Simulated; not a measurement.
# A bilayer of two ZnO sheets of the honeycomb type, the upper one turned by 180 degrees about the normal: two sheets slid over each other, part 2 of 4

Aim: map the energy of a bilayer of two ZnO sheets of the honeycomb type, the upper one turned by 180 degrees about the normal (4 atoms in the cell) over two coordinates, and find its wells, ridges and stiffness.

DFT PBE+D3(BJ), scalar-relativistic, plane waves, PAW.

**4. The relaxation**

input.yaml

```yaml
crystal:
  lattice:
    - [3.2718507653, 0.0, 0.0]
    - [-1.6359253827, 2.8335058801, 0.0]
    - [0.0, 0.0, 28.0]
  atoms:
    - { symbol: Zn, position: [0.3333333333, 0.6666666667, 0.4999998149] }
    - { symbol: O, position: [0.6666666667, 0.3333333333, 0.5000001851] }
  periodic: [true, true, false]
basis:
  ecutwfc: 420
kpoints:
  mp_grid: { grid: [9, 9, 1] }
hamiltonian:
  xc: pbe
  pseudopotentials: { kind: paw, paw: { folder: soft_1 } }
  dispersion: d3bj
scf:
  occupations: { method: gaussian, width: 0.02 }
output:
  forces: true
  stress: true
  eigenvalues: true
relax:
  adjacent_minimum: "off"
  f_tol: 0.005
  max_steps: 80
  cell: { stress_2d_tol: 0.02 }
```

Launch:

```bash
> dft run input.yaml --threads 1 --pin off --max-ram 3072MiB --backend cpu --events-out ev --progress --plain --runs-dir out
```

What it wrote, cut to the lines that bear on the results:

```text
Warning: the atoms were moved onto the symmetric positions of the space group found under crystal.symmetry.tolerance 1.0e-5 (fractional; no operation is sought that the atoms, as they stand in a round, miss by more than twice it, and no atom is moved by as much as it), and the run uses [...]
Warning: RAYON_NUM_THREADS=1 ignored (pool sized by the plan → 1); use --threads N
[...]
Pseudopotentials: kind: paw
Pseudopotential: Zn, paw, valence charge 12, recommended cutoff 420 eV (normal), <dir>
Pseudopotential: O, paw, valence charge 6, recommended cutoff 420 eV (normal), <dir>
Functional definition: PBE
[...]
  ° read free of the cell's end (the report's vacuum.weakly_bound_levels)
--- Relaxed structure (1 steps of the walk, 1 accepted, 1 SCFs on fresh bases) ---
  F+E_penalty+E_count = -3886.56962713 eV   max|allowed force component| = 1.110e-16 eV/Å   (the final SCF, on the basis selected at the relaxed cell)
  cell:  # Å, volume = 259.5826 Å³
    - [3.2718507652761226, 2.8867541107411634e-11, 0.0]
    - [-1.6359253826630613, 2.833505880106245, 0.0]
    - [0.0, 0.0, 28.0]
  atoms:
    - { symbol: Zn, position: [0.3333333333333333, 0.6666666666666666, 0.5] }
    - { symbol: O, position: [0.6666666666666666, 0.3333333333333333, 0.5] }
```

Wall time 7.9 s (1 thread of Intel Xeon Platinum 8488C (Sapphire Rapids), shared host); peak memory 0.48 GiB.

Step by step:

```csv
step,energy from step 1 (eV/cell),largest force component (eV/Å),pressure (GPa),volume (Å³)
1,0.0000,0.0000,n/a,259.58
2,0.0000,0.0000,n/a,259.58
```

Step 1 is the start. Step 2 repeats the geometry before it on a plane-wave basis chosen anew for that cell, so its energy need not be comparable with the rows above.

|  | before | after | change |
| --- | --- | --- | --- |
| a (Å) | 3.272 | 3.272 | 0.0 % |
| b (Å) | 3.272 | 3.272 | 0.0 % |
| shortest distance (Å) | 1.889 | 1.889 | 0.0 % |
| space group (0.01 Å) | P-6m2 | P-6m2 | same |

Forces and stress were held to the start's 12 operations: a distortion of lower symmetry was not tested.

**5. The same system, input altered**

input.yaml, as its differences from that of step 4:

```diff
@@ -19,6 +19,7 @@
   occupations: { method: gaussian, width: 0.02 }
+  max_iter: 2.5
 output:
   forces: true
+  eigenvalues: true
   stress: true
-  eigenvalues: true
 relax:
```

Launch:

```bash
> dft run input.yaml --threads 1 --pin off --max-ram 3072MiB --backend cpu --events-out ev --progress --plain --runs-dir out
```

What it wrote:

```text
Error: YAML parse error: error: line 20 column 13: invalid u64
  --> <input>:20:13
   |
18 | scf:
19 |   occupations: { method: gaussian, width: 0.02 }
20 |   max_iter: 2.5
   |             ^ invalid u64
21 | output:
22 |   forces: true
   |
```

Wall time 0.02 s (1 thread of Intel Xeon Platinum 8488C (Sapphire Rapids), shared host); peak memory 0.031 GiB.

**6. Why it ended so**

The run ended at the input check. It says: «line 20 column 13: invalid u64»

In the input, scf.max_iter is 2.5. 

The cure: delete scf.max_iter (the default then holds).

**7. The lower layer alone in the bilayer's cell**

A dipole layer in the vacuum cancels the field that periodic copies would set up if the slab's two faces differ.

input.yaml

```yaml
crystal:
  lattice:
    - [3.2718507653, 0.0, 0.0]
    - [-1.6359253827, 2.8335058801, 0.0]
    - [0.0, 0.0, 17.5]
  atoms:
    - { symbol: Zn, position: [0.3333333333, 0.6666666667, 0.2571428571] }
    - { symbol: O, position: [0.6666666667, 0.3333333333, 0.2571428571] }
basis:
  ecutwfc: 420
kpoints:
  mp_grid: { grid: [9, 9, 1] }
hamiltonian:
  xc: pbe
  pseudopotentials: { kind: paw, paw: { folder: soft_1 } }
  dispersion: d3bj
scf:
  occupations: { method: gaussian, width: 0.05 }
output:
  forces: true
  eigenvalues: true
efield:
  axis: 3
  dipole_correction: true
  ramp_width: 0.04
```

Launch:

```bash
> dft run input.yaml --threads 1 --pin off --max-ram 3072MiB --backend cpu --events-out ev --progress --plain --runs-dir out
```

What it wrote:

```text
Warning: RAYON_NUM_THREADS=1 ignored (pool sized by the plan → 1); use --threads N
[... 9 set-up lines as earlier in the session ...]
Crystal: 2 atoms, lattice volume = 162.239 Å³
Basis set: ecut = 420 eV, 3227 PW (Γ), exchange–correlation on 48×48×240 points (8 copies of the dense FFT grid, shifted against one another)
Bands: 13, of which v1, the nominal top of the filled ones, is band 9 counted from 1 (8 counted from 0)
[... 1 set-up line as earlier in the session ...]
k-points: 12 of 81 (time reversal used)
[... 8 set-up lines as earlier in the session ...]
SCF iter   1: F=—  HF=-3888.674751 eV  |F-HF|=—  |Δ(HF+E_count)|=         —  Δρ=6.40e-2  dr2=7.62e0  ethr=3.10e-3  p=0.000 e·Å  D=3.24e-6 V/Å  ΔV_dip=-0.00 eV  dr2_dipole=5.49e-11  V_vac-E_F(+/−)=6.56/6.56 eV  ⟨swp⟩=6.3  Hψ=1091  notcnv=0
efield: sawtooth ramp at fractional position 0.7371 (placed from the atoms, in the widest stretch of the axis that holds none; the zero of the levels goes with the place), width 0.0400; the density the first Hamiltonian is built on has a dipole p = 0.000 e·Å; the dipole correction subtracts the counter field D = 3.24e-6 V/Å, which shifts the + side's vacuum level by -0.00 eV against the − side's; the planar-averaged density in the ramp window peaks in size at 4.7e-6 e/Å³
preconditioner: auto → none  [insulator: Δε(μ)=2.875 eV  Ē_g=13.040 eV  σ=0.050 eV  W_gap=1.00  n_scr=10 (ndim 8)  ℏωp=12.4 eV  f_vac=0.759  D(μ)=0.00/eV (n_scr^D=0)  ε∞_Penn≈1.9]
SCF iter   2: F=—  HF=-3887.602153 eV  |F-HF|=—  |Δ(HF+E_count)|=    1.07e0  Δρ=6.27e-2  dr2=4.43e0  ethr=3.10e-3  p=0.000 e·Å  D=8.77e-6 V/Å  ΔV_dip=-0.00 eV  dr2_dipole=2.40e-10  V_vac-E_F(+/−)=3.54/3.54 eV  ⟨swp⟩=4.0  Hψ=519  notcnv=0
SCF iter   3: F=—  HF=-3886.600908 eV  |F-HF|=—  |Δ(HF+E_count)|=    1.00e0  Δρ=9.29e-3  dr2=1.19e-1  ethr=3.10e-3  p=0.000 e·Å  D=3.02e-6 V/Å  ΔV_dip=-0.00 eV  dr2_dipole=3.67e-12  V_vac-E_F(+/−)=4.81/4.81 eV  ⟨swp⟩=3.0  Hψ=429  notcnv=0
SCF iter   4: F=—  HF=-3886.597945 eV  |F-HF|=—  |Δ(HF+E_count)|=   2.96e-3  Δρ=7.89e-3  dr2=8.05e-2  ethr=6.62e-4  p=0.000 e·Å  D=2.28e-7 V/Å  ΔV_dip=-0.00 eV  dr2_dipole=1.74e-11  V_vac-E_F(+/−)=4.14/4.14 eV  ⟨swp⟩=2.2  Hψ=391  notcnv=0
SCF iter   5: F=—  HF=-3886.575131 eV  |F-HF|=—  |Δ(HF+E_count)|=   2.28e-2  Δρ=2.79e-3  dr2=1.87e-2  ethr=4.47e-4  p=0.000 e·Å  D=2.01e-6 V/Å  ΔV_dip=-0.00 eV  dr2_dipole=1.01e-12  V_vac-E_F(+/−)=4.15/4.15 eV  ⟨swp⟩=2.1  Hψ=291  notcnv=0
SCF iter   6: F=—  HF=-3886.570027 eV  |F-HF|=—  |Δ(HF+E_count)|=   5.10e-3  Δρ=5.72e-4  dr2=3.81e-4  ethr=1.04e-4  p=0.000 e·Å  D=2.74e-6 V/Å  ΔV_dip=-0.00 eV  dr2_dipole=1.37e-13  V_vac-E_F(+/−)=4.31/4.31 eV  ⟨swp⟩=2.0  Hψ=271  notcnv=0
SCF iter   7: F=—  HF=-3886.570006 eV  |F-HF|=—  |Δ(HF+E_count)|=   2.07e-5  Δρ=2.06e-4  dr2=9.73e-5  ethr=2.12e-6  p=0.000 e·Å  D=1.39e-6 V/Å  ΔV_dip=-0.00 eV  dr2_dipole=4.81e-12  V_vac-E_F(+/−)=4.35/4.35 eV  ⟨swp⟩=2.2  Hψ=255  notcnv=0
SCF iter   8: F=—  HF=-3886.569938 eV  |F-HF|=—  |Δ(HF+E_count)|=   6.85e-5  Δρ=4.87e-5  dr2=5.83e-6  ethr=5.40e-7  p=0.000 e·Å  D=4.14e-6 V/Å  ΔV_dip=-0.00 eV  dr2_dipole=6.76e-12  V_vac-E_F(+/−)=4.34/4.34 eV  ⟨swp⟩=2.2  Hψ=198  notcnv=0
SCF iter   9: F=—  HF=-3886.569936 eV  |F-HF|=—  |Δ(HF+E_count)|=   1.59e-6  Δρ=7.05e-6  dr2=1.16e-7  ethr=3.24e-8  p=-0.000 e·Å  D=-4.16e-7 V/Å  ΔV_dip=0.00 eV  dr2_dipole=3.48e-11  V_vac-E_F(+/−)=4.34/4.34 eV  ⟨swp⟩=2.3  Hψ=205  notcnv=0
SCF iter  10: F=-3886.569936 eV  HF=-3886.569936 eV  |F-HF|=5.28e-10  |Δ(HF+E_count)|=   2.66e-8  Δρ=3.58e-7  dr2=5.87e-10  ethr=5.56e-10  p=0.000 e·Å  D=7.17e-6 V/Å  ΔV_dip=-0.00 eV  dr2_dipole=8.28e-11  V_vac-E_F(+/−)=4.34/4.34 eV  ⟨swp⟩=6.9  Hψ=868  notcnv=0
SCF 1 converged in 10 iterations: F = -3886.569936 eV  dr2 = 5.87e-10
SCF converged after 10 iterations
Free energy (F): -3886.569936 eV
Harris-Foulkes:  -3886.569936 eV  (|F-HF|=5.28e-10)
Internal energy: -3886.569936 eV  (E = F + TS)
E sigma→0 (E₀):  -3886.569936 eV
Fermi energy:    -2.531375 eV
Dipole field:    D = -0.000006 V/Å  (p = -0.000006 e·Å, saw-weighted, corrected)
Work function:   Φ+ = 4.3378 eV   Φ− = 4.3377 eV
Levels:          The Fermi level and band energies are counted from a zero that moves with the ramp; work functions are not
--- Per-component energies (eV) ---
  E_band       = -158.888440
  E_kinetic    = 313.674436
  E_local      = -9895.907606  (includes V_loc(G=0)·N_el)
  E_nonlocal   = 876.141606
  E_hartree    = 4576.443851
  E_xc         = -148.470138
  E_vxc        = -140.222700  (∫ρ·V_xc dr)
  E_paw        = -2061.894333  (= ΣΔE_a)
  E_vpaw       = -465.461755  (= ΣTr[D̂ρ^β])
  E_aug_tail   = 0.000513  (compensation charges beyond the density's cutoff)
  E_efield     = 0.000000  (sawtooth field / dipole correction)
  E_vefield    = 0.000000  (∫n·V_field dr)
  E_ewald      = 2453.605034
  E_disp       = -0.163299  (pairwise vdW)
  E_smearing   = -0.000000  (= −TS)
  E_closure    = -0.000000  (closes the sum)
  Σ components = -3886.569936   (vs F -3886.569936, Δ=0.00e0)
--- Forces (eV/Å), atoms counted from 1 ---
  atom   1  Zn    -0.00000000    -0.00000000    -0.00001457
  atom   2  O     -0.00000000     0.00000000     0.00003332
  max |Σ_I F_I| component: 1.87e-5 eV/Å
--- Band table (eV; the first three rows and the last of 12) ---
  k-point 0: bands = ["-20.9032", "-9.5482", "-9.5482", "-8.1815", "-8.1428", "-8.1428", "-5.9422", "-3.3567", "-3.3567", "-1.7071", "1.0759", "1.6995", "2.5984"]
  k-point 1: bands = ["-20.8462", "-9.5719", "-9.4655", "-8.2341", "-8.1647", "-8.1476", "-5.7368", "-3.9982", "-3.5670", "-1.0748", "1.2279", "1.9464", "2.8525"]
  k-point 2: bands = ["-20.6988", "-9.5912", "-9.2344", "-8.4182", "-8.1597", "-8.1224", "-5.2481", "-5.1061", "-4.1009", "0.0384", "1.6469", "2.6690", "3.5235"]
  k-point 11: bands = ["-20.3321", "-9.1094", "-8.6495", "-8.3099", "-8.2699", "-7.4893", "-7.1372", "-7.0461", "-4.1179", "3.4453", "3.9287", "5.5883", "6.2403"]
```

Wall time 2.3 s (1 thread of Intel Xeon Platinum 8488C (Sapphire Rapids), shared host); peak memory 0.37 GiB.

Read from this run: gap on the mesh 1.65 eV; ionisation potential 5.16 eV; electron affinity 3.51 eV.

**8. Plan of the scan**

Atoms count from 1 in the order of the input.

The upper layer of a bilayer is slid over the lower one; relaxed at each slide: nothing; the origin of the map has Zn3 above Zn1; the distance between the facing planes is held at 3.80 Å.

The axes are (1) slide of the upper layer along the first cell vector, from Zn3 above Zn1: 6 values from 0.000 to 0.833, periodic; (2) slide of the upper layer along the second cell vector, from Zn3 above Zn1: 6 values from 0.000 to 0.833, periodic.

Nothing else is relaxed. Points are written as (first, second).

The two vectors of the plane (Å): (3.272, 0.000, 0.000); (-1.636, 2.833, 0.000).

Of the runs on the grid, 8 are shown in the steps below; the others differ only in the two coordinates.

**9. Point (0/6, 0/6) of the map's two axes**

input.yaml, as its differences from that of step 7:

```diff
@@ -8,2 +8,4 @@
     - { symbol: O, position: [0.6666666667, 0.3333333333, 0.2571428571] }
+    - { symbol: Zn, position: [0.3333333333, 0.6666666667, 0.4742857143] }
+    - { symbol: O, position: [0.0, 1.0, 0.4742857143] }
 basis:
```

Launch:

```bash
> dft run input.yaml --threads 1 --pin off --max-ram 3072MiB --backend cpu --events-out ev --progress --plain --runs-dir out
```

What it wrote:

```text
Warning: RAYON_NUM_THREADS=1 ignored (pool sized by the plan → 1); use --threads N
[... 9 set-up lines as earlier in the session ...]
Crystal: 4 atoms, lattice volume = 162.239 Å³
Basis set: ecut = 420 eV, 3227 PW (Γ), exchange–correlation on 48×48×240 points (8 copies of the dense FFT grid, shifted against one another)
Bands: 22, of which v1, the nominal top of the filled ones, is band 18 counted from 1 (17 counted from 0)
[... 1 set-up line as earlier in the session ...]
k-points: 12 of 81 (time reversal used)
[... 8 set-up lines as earlier in the session ...]
SCF iter   1: F=—  HF=-7777.406794 eV  |F-HF|=—  |Δ(HF+E_count)|=         —  Δρ=9.00e-2  dr2=1.50e1  ethr=3.10e-3  p=-0.000 e·Å  D=-3.71e-6 V/Å  ΔV_dip=0.00 eV  dr2_dipole=1.26e-9  V_vac-E_F(+/−)=6.81/6.81 eV  ⟨swp⟩=6.6  Hψ=1450  notcnv=0
efield: sawtooth ramp at fractional position 0.8457 (placed from the atoms, in the widest stretch of the axis that holds none; the zero of the levels goes with the place), width 0.0400; the density the first Hamiltonian is built on has a dipole p = -0.000 e·Å; the dipole correction subtracts the counter field D = -3.71e-6 V/Å, which shifts the + side's vacuum level by +0.00 eV against the − side's; the planar-averaged density in the ramp window peaks in size at 6.5e-6 e/Å³
preconditioner: auto → none  [insulator: Δε(μ)=2.385 eV  Ē_g=11.596 eV  σ=0.050 eV  W_gap=1.00  n_scr=10 (ndim 8)  ℏωp=17.5 eV  f_vac=0.573  D(μ)=0.00/eV (n_scr^D=0)  ε∞_Penn≈3.3]
SCF iter   2: F=—  HF=-7775.292206 eV  |F-HF|=—  |Δ(HF+E_count)|=    2.11e0  Δρ=8.79e-2  dr2=8.64e0  ethr=3.10e-3  p=0.000 e·Å  D=2.28e-5 V/Å  ΔV_dip=-0.00 eV  dr2_dipole=2.46e-9  V_vac-E_F(+/−)=3.70/3.70 eV  ⟨swp⟩=4.2  Hψ=818  notcnv=0
SCF iter   3: F=—  HF=-7773.321959 eV  |F-HF|=—  |Δ(HF+E_count)|=    1.97e0  Δρ=1.31e-2  dr2=2.28e-1  ethr=3.10e-3  p=0.000 e·Å  D=3.53e-6 V/Å  ΔV_dip=-0.00 eV  dr2_dipole=2.94e-8  V_vac-E_F(+/−)=5.01/5.01 eV  ⟨swp⟩=3.1  Hψ=664  notcnv=0
SCF iter   4: F=—  HF=-7773.317075 eV  |F-HF|=—  |Δ(HF+E_count)|=   4.88e-3  Δρ=1.08e-2  dr2=1.48e-1  ethr=6.32e-4  p=-0.000 e·Å  D=-4.17e-4 V/Å  ΔV_dip=0.01 eV  dr2_dipole=6.73e-7  V_vac-E_F(+/−)=4.25/4.25 eV  ⟨swp⟩=2.8  Hψ=613  notcnv=0
SCF iter   5: F=—  HF=-7773.273105 eV  |F-HF|=—  |Δ(HF+E_count)|=   4.40e-2  Δρ=3.57e-3  dr2=3.00e-2  ethr=4.11e-4  p=-0.000 e·Å  D=-5.70e-5 V/Å  ΔV_dip=0.00 eV  dr2_dipole=4.13e-9  V_vac-E_F(+/−)=4.34/4.33 eV  ⟨swp⟩=2.7  Hψ=521  notcnv=0
SCF iter   6: F=—  HF=-7773.264827 eV  |F-HF|=—  |Δ(HF+E_count)|=   8.28e-3  Δρ=6.86e-4  dr2=3.55e-4  ethr=8.34e-5  p=-0.000 e·Å  D=-2.46e-5 V/Å  ΔV_dip=0.00 eV  dr2_dipole=2.29e-9  V_vac-E_F(+/−)=4.53/4.53 eV  ⟨swp⟩=2.6  Hψ=454  notcnv=0
SCF iter   7: F=—  HF=-7773.264928 eV  |F-HF|=—  |Δ(HF+E_count)|=   1.02e-4  Δρ=1.77e-4  dr2=2.07e-4  ethr=9.86e-7  p=0.000 e·Å  D=2.14e-5 V/Å  ΔV_dip=-0.00 eV  dr2_dipole=3.76e-9  V_vac-E_F(+/−)=4.51/4.51 eV  ⟨swp⟩=2.0  Hψ=456  notcnv=0
SCF iter   8: F=—  HF=-7773.264873 eV  |F-HF|=—  |Δ(HF+E_count)|=   5.53e-5  Δρ=9.41e-5  dr2=2.23e-5  ethr=5.74e-7  p=-0.000 e·Å  D=-3.31e-6 V/Å  ΔV_dip=0.00 eV  dr2_dipole=1.90e-10  V_vac-E_F(+/−)=4.53/4.53 eV  ⟨swp⟩=2.1  Hψ=433  notcnv=0
SCF iter   9: F=—  HF=-7773.264776 eV  |F-HF|=—  |Δ(HF+E_count)|=   9.76e-5  Δρ=2.15e-5  dr2=1.03e-6  ethr=6.18e-8  p=0.000 e·Å  D=1.25e-5 V/Å  ΔV_dip=-0.00 eV  dr2_dipole=1.41e-9  V_vac-E_F(+/−)=4.52/4.52 eV  ⟨swp⟩=2.7  Hψ=413  notcnv=0
SCF iter  10: F=-7773.264775 eV  HF=-7773.264775 eV  |F-HF|=4.31e-8  |Δ(HF+E_count)|=   2.38e-7  Δρ=6.51e-6  dr2=5.71e-8  ethr=2.78e-10  p=-0.000 e·Å  D=-8.79e-6 V/Å  ΔV_dip=0.00 eV  dr2_dipole=2.82e-10  V_vac-E_F(+/−)=4.52/4.52 eV  ⟨swp⟩=5.2  Hψ=1440  notcnv=0
SCF 1 converged in 10 iterations: F = -7773.264775 eV  dr2 = 5.71e-8
SCF converged after 10 iterations
Free energy (F): -7773.264775 eV
Harris-Foulkes:  -7773.264775 eV  (|F-HF|=4.31e-8)
Internal energy: -7773.264775 eV  (E = F + TS)
E sigma→0 (E₀):  -7773.264775 eV
Fermi energy:    -0.917094 eV
Dipole field:    D = 0.000016 V/Å  (p = 0.000015 e·Å, saw-weighted, corrected)
Work function:   Φ+ = 4.5214 eV   Φ− = 4.5216 eV
Levels:          The Fermi level and band energies are counted from a zero that moves with the ramp; work functions are not
--- Per-component energies (eV) ---
  E_band       = -253.143923
  E_kinetic    = 627.320234
  E_local      = -19489.000802  (includes V_loc(G=0)·N_el)
  E_nonlocal   = 1752.202062
  E_hartree    = 9033.822040
  E_xc         = -296.974204
  E_vxc        = -280.499855  (∫ρ·V_xc dr)
  E_paw        = -4123.717932  (= ΣΔE_a)
  E_vpaw       = -930.808406  (= ΣTr[D̂ρ^β])
  E_aug_tail   = 0.001019  (compensation charges beyond the density's cutoff)
  E_efield     = 0.000000  (sawtooth field / dipole correction)
  E_vefield    = 0.000000  (∫n·V_field dr)
  E_ewald      = 4723.527575
  E_disp       = -0.444767  (pairwise vdW)
  E_smearing   = -0.000000  (= −TS)
  E_closure    = -0.000000  (closes the sum)
  Σ components = -7773.264775   (vs F -7773.264775, Δ=0.00e0)
--- Forces (eV/Å), atoms counted from 1 ---
  atom   1  Zn    -0.00000000    -0.00000000     0.08165426
  atom   2  O      0.00000000     0.00000000    -0.00233162
  atom   3  Zn     0.00000000     0.00000000    -0.08161493
  atom   4  O      0.00000000    -0.00000000     0.00227699
  max |Σ_I F_I| component: 1.53e-5 eV/Å
--- Band table (eV; the first three rows and the last of 12) ---
  k-point 0: bands = ["-19.1154", "-19.0915", "-7.7531", "-7.7531", "-7.7494", "-7.7494", "-6.4538", "-6.3542", "-6.3542", "-6.3444", "-6.3444", "-6.3427", "-4.4200", "-3.8760", "-1.5599", "-1.5599", "-1.5576", "-1.5576", "-0.2785", "0.6844", "2.9392", "3.6063"]
  k-point 1: bands = ["-19.0577", "-19.0352", "-7.7762", "-7.7734", "-7.6705", "-7.6666", "-6.4689", "-6.4295", "-6.4220", "-6.3592", "-6.3490", "-6.3233", "-4.1934", "-3.6968", "-2.2458", "-2.1463", "-1.7734", "-1.7644", "0.3999", "1.2545", "3.0777", "3.8632"]
  k-point 2: bands = ["-18.9084", "-18.8898", "-7.7942", "-7.7933", "-7.4396", "-7.4357", "-6.6534", "-6.6015", "-6.3852", "-6.3718", "-6.3607", "-6.2835", "-3.6802", "-3.3600", "-3.3260", "-3.1553", "-2.3106", "-2.2944", "1.5051", "2.2940", "3.4086", "4.5975"]
  k-point 11: bands = ["-18.5328", "-18.5324", "-7.3151", "-7.3114", "-6.8568", "-6.8568", "-6.5144", "-6.5143", "-6.4756", "-6.4756", "-5.6945", "-5.6945", "-5.3580", "-5.3353", "-5.3350", "-5.1575", "-2.3208", "-2.3204", "4.2403", "5.5289", "5.6001", "7.3307"]
```

It took 3.5 s on 1 thread of Intel Xeon Platinum 8488C (Sapphire Rapids), shared host; peak memory 0.41 GiB.

From the log: gap on the mesh 1.28 eV; ionisation potential 5.16 eV; electron affinity 3.88 eV.

**10. The run at (2/6, 4/6) of the map's two axes**

input.yaml, as its differences from that of step 9:

```diff
@@ -8,4 +8,4 @@
     - { symbol: O, position: [0.6666666667, 0.3333333333, 0.2571428571] }
-    - { symbol: Zn, position: [0.3333333333, 0.6666666667, 0.4742857143] }
-    - { symbol: O, position: [0.0, 1.0, 0.4742857143] }
+    - { symbol: Zn, position: [0.6666666667, 1.3333333333, 0.4742857143] }
+    - { symbol: O, position: [0.3333333333, 1.6666666667, 0.4742857143] }
 basis:
```

Launch:

```bash
> dft run input.yaml --threads 1 --pin off --max-ram 3072MiB --backend cpu --events-out ev --progress --plain --runs-dir out
```

What it wrote, cut to the lines that bear on the results:

```text
[...]
SCF converged after 10 iterations
Free energy (F): -7773.297675 eV
[...]
E sigma→0 (E₀):  -7773.297675 eV
Fermi energy:    -0.891488 eV
Dipole field:    D = -0.000006 V/Å  (p = -0.000005 e·Å, saw-weighted, corrected)
Work function:   Φ+ = 4.4987 eV   Φ− = 4.4985 eV
Levels:          The Fermi level and band energies are counted from a zero that moves with the ramp; work functions are not
[...]
--- Forces (eV/Å), atoms counted from 1 ---
  atom   1  Zn    -0.00000000    -0.00000000     0.12018575
  atom   2  O     -0.00000000     0.00000000     0.02794525
  atom   3  Zn    -0.00000000     0.00000000    -0.12019265
  atom   4  O      0.00000000    -0.00000000    -0.02793985
[...]
--- Band table (eV; the first three rows and the last of 12) ---
[... band rows left out ...]
[...]
```

It took 3.4 s on 1 thread of Intel Xeon Platinum 8488C (Sapphire Rapids), shared host; peak memory 0.41 GiB.

This gives gap on the mesh 1.31 eV; ionisation potential 5.15 eV; electron affinity 3.85 eV.

**11. Grid point (4/6, 2/6) of the map's two axes**

input.yaml, as its differences from that of step 10:

```diff
@@ -8,4 +8,4 @@
     - { symbol: O, position: [0.6666666667, 0.3333333333, 0.2571428571] }
-    - { symbol: Zn, position: [0.6666666667, 1.3333333333, 0.4742857143] }
-    - { symbol: O, position: [0.3333333333, 1.6666666667, 0.4742857143] }
+    - { symbol: Zn, position: [1.0, 1.0, 0.4742857143] }
+    - { symbol: O, position: [0.6666666667, 1.3333333333, 0.4742857143] }
 basis:
```

Launch:

```bash
> dft run input.yaml --threads 1 --pin off --max-ram 3072MiB --backend cpu --events-out ev --progress --plain --runs-dir out
```

What it wrote, cut to the lines that bear on the results:

```text
Warning: RAYON_NUM_THREADS=1 ignored (pool sized by the plan → 1); use --threads N
[...]
[... 4 set-up lines as earlier in the session ...]
[...]
Crystal: 4 atoms, lattice volume = 162.239 Å³
[...]
Work function:   Φ+ = 4.5328 eV   Φ− = 4.5325 eV
Levels:          The Fermi level and band energies are counted from a zero that moves with the ramp; work functions are not
[...]
--- Forces (eV/Å), atoms counted from 1 ---
  atom   1  Zn    -0.00000000    -0.00000000     0.07634421
  atom   2  O     -0.00000000     0.00000000    -0.01961551
  atom   3  Zn     0.00000000     0.00000000    -0.07636121
  atom   4  O      0.00000000    -0.00000000     0.01963798
[...]
--- Band table (eV; the first three rows and the last of 12) ---
[... band rows left out ...]
[...]
```

Wall time 3.5 s (1 thread of Intel Xeon Platinum 8488C (Sapphire Rapids), shared host); peak memory 0.41 GiB.

Read from this run: gap on the mesh 1.26 eV; ionisation potential 5.16 eV; electron affinity 3.90 eV.

(Part 2 of 4 ends here.)
